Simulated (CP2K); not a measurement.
# C2H8SSn (SMILES C[S][SnH2][CH3]): PM3

Aim: the energy change on altering one bond length of C2H8SSn at PM3, from 2 runs. 

The results are computed with CP2K 2026.2.

2 further runs of the same task are left out: 2 set aside as unsound or not needed.

## Step 1: Starting point

The species is C2H8SSn (12 atoms), meant as a singlet with charge 0. SMILES: `C[S][SnH2][CH3]`. The coordinates come from a PBE0-D4/def2-TZVP relaxation. This is one conformer, not always the lowest.

Bond lengths: C1–S2 1.817 Å, S2–Sn3 2.401 Å, Sn3–C4 2.139 Å, C1–H5 1.090 Å, C1–H6 1.091 Å, C1–H7 1.090 Å, Sn3–H8 1.714 Å, Sn3–H9 1.707 Å, C4–H10 1.090 Å, C4–H11 1.090 Å, C4–H12 1.091 Å. Some angles: C1–S2–Sn3 99.5°, S2–Sn3–C4 109.4°, S2–C1–H5 111.7°, S2–C1–H6 111.5°, S2–C1–H7 106.7°, S2–Sn3–H8 107.9°, S2–Sn3–H9 105.9°, C4–Sn3–H8 110.1°, C4–Sn3–H9 112.0°, Sn3–C4–H10 109.5°.

## Step 2: Energy and gradient at PM3

molecule.xyz

```xyz
12

C     -1.349300     1.636400    -0.433400
S      0.068400     1.844300     0.683800
Sn     0.540800    -0.460700     1.160400
C      1.135100    -1.450200    -0.640200
H     -1.068700     1.115000    -1.349000
H     -2.170100     1.109900     0.055000
H     -1.689400     2.637800    -0.697800
H     -0.887900    -1.174600     1.782200
H      1.785700    -0.452400     2.327600
H      2.007400    -0.949100    -1.058900
H      0.322100    -1.420400    -1.365600
H      1.382900    -2.491400    -0.430000
```

run.inp

```
&GLOBAL
    PROJECT_NAME run
    RUN_TYPE ENERGY_FORCE
    PRINT_LEVEL MEDIUM
&END GLOBAL

&FORCE_EVAL
    METHOD Quickstep
    &DFT
        &QS
            METHOD PM3
            EPS_DEFAULT 1.0E-10
            &SE
                &COULOMB
                    CUTOFF [angstrom] 50
                    RC_RANGE [angstrom] 0
                &END COULOMB
                &EXCHANGE
                    CUTOFF [angstrom] 50
                    RC_RANGE [angstrom] 0
                &END EXCHANGE
            &END SE
        &END QS
        ! cluster boundary conditions
        &POISSON
            PERIODIC NONE
            POISSON_SOLVER ANALYTIC
        &END POISSON
        &SCF
            SCF_GUESS ATOMIC
            EPS_SCF 1.0E-07
            MAX_SCF 100
            &DIAGONALIZATION
                ALGORITHM STANDARD
            &END DIAGONALIZATION
            &MIXING
                METHOD DIRECT_P_MIXING
                ALPHA 0.4
            &END MIXING
        &END SCF
        ! extra output
        &PRINT
            &MOMENTS
                PERIODIC F
                REFERENCE COM
                MAX_MOMENT 1
            &END MOMENTS
            &MO ON
                ENERGIES T
                OCCUPATION_NUMBERS T
                NDIGITS 6
                &EACH
                    QS_SCF 0
                &END EACH
                ADD_LAST NUMERIC
            &END MO
            &HIRSHFELD OFF
            &END HIRSHFELD
        &END PRINT
    &END DFT
    ! structure
    &SUBSYS
        ! box in angstrom
        &CELL
            ABC 16.2 17.1 15.7
            PERIODIC NONE
        &END CELL
        &TOPOLOGY
            COORD_FILE_NAME molecule.xyz
            COORD_FILE_FORMAT XYZ
            &CENTER_COORDINATES
            &END CENTER_COORDINATES
        &END TOPOLOGY
    &END SUBSYS
    &PRINT
        &FORCES ON
        &END FORCES
    &END PRINT
&END FORCE_EVAL
```

Launch:

```sh
$ OMP_NUM_THREADS=1 cp2k.psmp -i run.inp -o run.out
```

The program printed:

```text
CP2K| version string:                                       CP2K version 2026.2
[...]
 GLOBAL| Method name                                                        CP2K
[...]
 GLOBAL| Run type                                                   ENERGY_FORCE
[...]
                             - Atoms:                                         12
[...]
                             - Spherical basis functions:                     24
[...]
 Number of electrons:                                                         26
[...]
     1 P_Mix/Diag. 0.40E+00    0.0     0.78611922       -17.1920030058 -1.72E+01
[...]
    28 DIIS/Diag.  0.59E-07    0.0     0.00000010       -23.0636362899 -7.82E-14
  *** SCF run converged in    28 steps ***
  Core-core repulsion energy [eV]:                           1445.77924135272065
  Core Hamiltonian energy [eV]:                              -917.05095831866572
  Two-electron integral energy [eV]:                        -2312.64348649113572
  Electronic energy [eV]:                                   -2073.37270156423392
  Total energy [eV]:                                         -627.59346021151305
  Atomic reference energy [eV]:                               628.29401828464427
  Heat of formation [kcal/mol]:                                16.15525423444314
[...]
 SE_DIPOLE| Moment [Debye]          0.95048665       1.70377398       1.31684183
 SE_DIPOLE| Derivative [a.u.]       0.00000000       0.00000000       0.00000000
 ENERGY| Total FORCE_EVAL ( QS ) energy [hartree]            -23.063636289864831
 FORCES| Atomic forces [hartree/bohr]
 FORCES|   Atom     x               y               z               |f|
 FORCES|      1  9.25545431E-03  2.18741395E-03  7.70405538E-03   1.22393089E-02
 FORCES|      2 -9.19606586E-03  2.30055697E-02 -8.64264711E-03   2.62396496E-02
 FORCES|      3  1.56629773E-03 -2.00075422E-02  1.52916873E-02   2.52307498E-02
 FORCES|      4  3.12744305E-03 -5.87702817E-03 -8.22350108E-03   1.05804693E-02
 FORCES|      5 -1.55831129E-03 -1.86581798E-03 -2.94046840E-03   3.81522807E-03
 FORCES|      6 -3.37312384E-03 -1.60135830E-03 -1.20355649E-03   3.92311880E-03
 FORCES|      7 -2.25414843E-03  4.18107882E-03 -1.75263220E-03   5.06303515E-03
 FORCES|      8  4.10564755E-03  2.08594027E-04 -7.39444415E-04   4.17691649E-03
 FORCES|      9 -1.48411987E-03 -1.53464887E-03 -1.16830515E-03   2.43365895E-03
 FORCES|     10  1.94216754E-04  3.21870106E-05  2.38027730E-04   3.08890517E-04
 FORCES|     11 -3.81409303E-04  6.80596466E-04  4.85758910E-04   9.19046421E-04
 FORCES|     12 -1.88079556E-06  5.90955534E-04  9.51025471E-04   1.11967916E-03
 FORCES| Sum     4.57966998E-16 -4.78783679E-16 -2.08166817E-17
[...]
```

Run time: 0.28 s. Hardware: 1 thread of Arm Neoverse V1, shared host.

## Step 3: The distorted shape

molecule.xyz

```xyz
12

C     -1.405433     1.740704    -0.250238
S      0.012267     1.948604     0.866962
Sn     0.484667    -0.356396     1.343562
C      1.078967    -1.345896    -0.457038
H     -1.068700     1.115000    -1.349000
H     -2.226233     1.214204     0.238162
H     -1.745533     2.742104    -0.514638
H     -0.944033    -1.070296     1.965362
H      1.729567    -0.348096     2.510762
H      1.951267    -0.844796    -0.875738
H      0.265967    -1.316096    -1.182438
H      1.326767    -2.387096    -0.246838
```

molecule.inp

```
&GLOBAL
 PROJECT molecule
 RUN_TYPE ENERGY_FORCE
 PRINT_LEVEL MEDIUM
&END GLOBAL

&FORCE_EVAL
 METHOD QUICKSTEP
 &DFT
  &QS
   METHOD PM3
   EPS_DEFAULT 1.0E-10
   &SE
    &COULOMB
     CUTOFF [angstrom] 50
     RC_RANGE [angstrom] 0
    &END COULOMB
    &EXCHANGE
     CUTOFF [angstrom] 50
     RC_RANGE [angstrom] 0
    &END EXCHANGE
   &END SE
  &END QS
  &POISSON
   PERIODIC NONE
   POISSON_SOLVER ANALYTIC
  &END POISSON
  &SCF
   SCF_GUESS ATOMIC
   EPS_SCF 1.0E-07
   MAX_SCF 100
   &DIAGONALIZATION
    ALGORITHM STANDARD
   &END DIAGONALIZATION
   &MIXING
    METHOD DIRECT_P_MIXING
    ALPHA 0.4
   &END MIXING
  &END SCF
  &PRINT
   &MOMENTS
    PERIODIC F
    REFERENCE COM
    MAX_MOMENT 1
   &END MOMENTS
   &MO ON
    ENERGIES T
    OCCUPATION_NUMBERS T
    NDIGITS 6
    &EACH
     QS_SCF 0
    &END EACH
    ADD_LAST NUMERIC
   &END MO
   &HIRSHFELD OFF
   &END HIRSHFELD
  &END PRINT
 &END DFT
 &SUBSYS
  &CELL
   ABC 16.2 17.1 15.9
   PERIODIC NONE
  &END CELL
  &TOPOLOGY
   COORD_FILE_NAME molecule.xyz
   COORD_FILE_FORMAT XYZ
   &CENTER_COORDINATES
   &END CENTER_COORDINATES
  &END TOPOLOGY
 &END SUBSYS
 &PRINT
  &FORCES ON
  &END FORCES
 &END PRINT
&END FORCE_EVAL
```

Launch:

```sh
$ OMP_NUM_THREADS=1 cp2k.psmp molecule.inp > molecule.out
```

The program printed:

```text
CP2K| version string:                                       CP2K version 2026.2
[...]
 GLOBAL| Method name                                                        CP2K
[...]
 GLOBAL| Run type                                                   ENERGY_FORCE
[...]
                             - Atoms:                                         12
[...]
                             - Spherical basis functions:                     24
[...]
 Number of electrons:                                                         26
[...]
     1 P_Mix/Diag. 0.40E+00    0.0     0.78558772       -17.2523196838 -1.73E+01
[...]
    29 DIIS/Diag.  0.53E-07    0.0     0.00000008       -23.0443551493 -2.13E-14
  *** SCF run converged in    29 steps ***
  Core-core repulsion energy [eV]:                           1438.36826742726203
  Core Hamiltonian energy [eV]:                              -915.65162608641594
  Two-electron integral energy [eV]:                        -2299.57087007179098
  Electronic energy [eV]:                                   -2065.43706112231121
  Total energy [eV]:                                         -627.06879369504929
  Atomic reference energy [eV]:                               628.29401828464427
  Heat of formation [kcal/mol]:                                28.25435249175984
[...]
 SE_DIPOLE| Moment [Debye]          0.94278338       1.72062227       1.35503544
 SE_DIPOLE| Derivative [a.u.]       0.00000000       0.00000000       0.00000000
 ENERGY| Total FORCE_EVAL ( QS ) energy [hartree]            -23.044355149323458
 FORCES| Atomic forces [hartree/bohr]
 FORCES|   Atom     x               y               z               |f|
 FORCES|      1  2.86581578E-02 -3.10563883E-02 -4.98084820E-02   6.53197837E-02
 FORCES|      2 -1.16523284E-02  2.14728401E-02 -1.27806254E-02   2.75717973E-02
 FORCES|      3  1.45860507E-03 -1.98279345E-02  1.52645032E-02   2.50655056E-02
 FORCES|      4  3.13222009E-03 -5.79163919E-03 -8.16997624E-03   1.04929690E-02
 FORCES|      5 -2.17021136E-02  3.68996947E-02  6.46708852E-02   7.75557387E-02
 FORCES|      6 -1.52677477E-03 -2.69274947E-03 -4.39332151E-03   5.37431063E-03
 FORCES|      7 -6.84420572E-04  9.27725889E-04 -4.43020195E-03   4.57775012E-03
 FORCES|      8  4.11843971E-03  1.99187499E-04 -7.48993858E-04   4.19072942E-03
 FORCES|      9 -1.48364765E-03 -1.56678468E-03 -1.17180429E-03   2.45543273E-03
 FORCES|     10  1.94098062E-04  2.68032548E-05  2.28681585E-04   3.01144051E-04
 FORCES|     11 -4.97390216E-04  8.16928574E-04  3.97604029E-04   1.03578873E-03
 FORCES|     12 -1.48455366E-05  5.92316080E-04  9.41731254E-04   1.11261695E-03
 FORCES| Sum     0.00000000E+00  6.93889390E-17  1.24900090E-16
[...]
```

It took 0.28 s on 1 thread of Arm Neoverse V1, shared host.

## Step 4: Outcome

At PM3:

| quantity | value |
| --- | --- |
| first shape: total energy | -23.06364 Eh |
| first shape: dipole moment | 2.35 D |
| first shape: HOMO energy | -9.30 eV |
| first shape: heat of formation at this unrelaxed shape | 16.2 kcal/mol |
| first shape: largest force on an atom | 1.349 eV/Å |
| distorted shape: total energy | -23.04436 Eh |
| distorted shape: dipole moment | 2.38 D |
| distorted shape: HOMO energy | -9.25 eV |
| distorted shape: heat of formation at this unrelaxed shape | 28.3 kcal/mol |
| distorted shape: largest force on an atom | 3.988 eV/Å |
| energy change with the C1–H5 bond stretched from 1.090 to 1.309 Å | 0.525 eV |

With the C1–H5 bond stretched from 1.090 to 1.309 Å the energy rises by 0.52 eV (12.1 kcal/mol). The first shape isn't relaxed at this level, so the change isn't measured from a minimum. The largest force (first shape) is 1.35 eV/Å: the shape isn't a stationary point for this species at this level.
